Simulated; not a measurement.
# SnGe3Te4: the cost of one run

Method: DFT PBE, scalar-relativistic, plane waves, PAW.

## Step 1: Starting point

It takes space group I4/mmm (No. 139, tetragonal). The conventional cell has a = 6.075 Å, b = 6.075 Å, c = 12.150 Å, α = 90.00°, β = 90.00°, γ = 90.00°. Sn (site symmetry 4/mmm) has 6 Te at 3.04 Å as nearest neighbours. Ge (site symmetry -4m2) is surrounded by 6 Te at 3.04 Å. Around Ge (site symmetry 4/mmm) lie 6 Te at 3.04 Å. Around Te (site symmetry mmm) lie 2 Sn at 3.04 Å and 4 Ge at 3.04 Å. Around Te (site symmetry 4mm) lie 5 Ge at 3.04 Å and 1 Sn at 3.04 Å.

Structure file:

```
Sn Ge Te
1.0
    -3.03746    3.03746    6.07493
     3.03746   -3.03746    6.07493
     3.03746    3.03746   -6.07493
Sn Ge Te
1 3 4
Direct
  0.50000 0.50000 0.00000
  0.25000 0.75000 0.50000
  0.00000 0.00000 0.00000
  0.75000 0.25000 0.50000
  0.00000 0.50000 0.50000
  0.75000 0.75000 0.00000
  0.50000 0.00000 0.50000
  0.25000 0.25000 0.00000
```

The start is an ordering of an alloy on its end members' structure types: elements ordered on the sites of the GeTe type, Ge/Sn on Ge (I4/mmm, No. 139).

## Step 2: A first look at the guess

Input file input.yaml:

```yaml
crystal:
  lattice:
    - [-3.03746262, 3.03746262, 6.07492524]
    - [3.03746262, -3.03746262, 6.07492524]
    - [3.03746262, 3.03746262, -6.07492524]
  atoms:
    - { symbol: Sn, position: [0.5, 0.5, 0.0] }
    - { symbol: Ge, position: [0.25, 0.75, 0.5] }
    - { symbol: Ge, position: [0.0, 0.0, 0.0] }
    - { symbol: Ge, position: [0.75, 0.25, 0.5] }
    - { symbol: Te, position: [0.0, 0.5, 0.5] }
    - { symbol: Te, position: [0.75, 0.75, 0.0] }
    - { symbol: Te, position: [0.5, 0.0, 0.5] }
    - { symbol: Te, position: [0.25, 0.25, 0.0] }
basis:
  ecutwfc: 420
kpoints:
  mp_grid: { grid: [4, 4, 4] }
hamiltonian:
  xc: pbe
scf:
  occupations: { method: gaussian, width: 0.1 }
  lower_state_search: "off"
output:
  forces: true
  stress: true
  eigenvalues: true
```

Launch:

```sh
$ dft run input.yaml --threads 1 --pin off --max-ram 2560MiB --backend cpu --events-out ev --progress --plain --runs-dir out
```

What time and memory should one allow on 1 thread of Intel Xeon 6975P-C (Granite Rapids), shared host?

About 5.9 s, with a peak of 0.62 GiB.
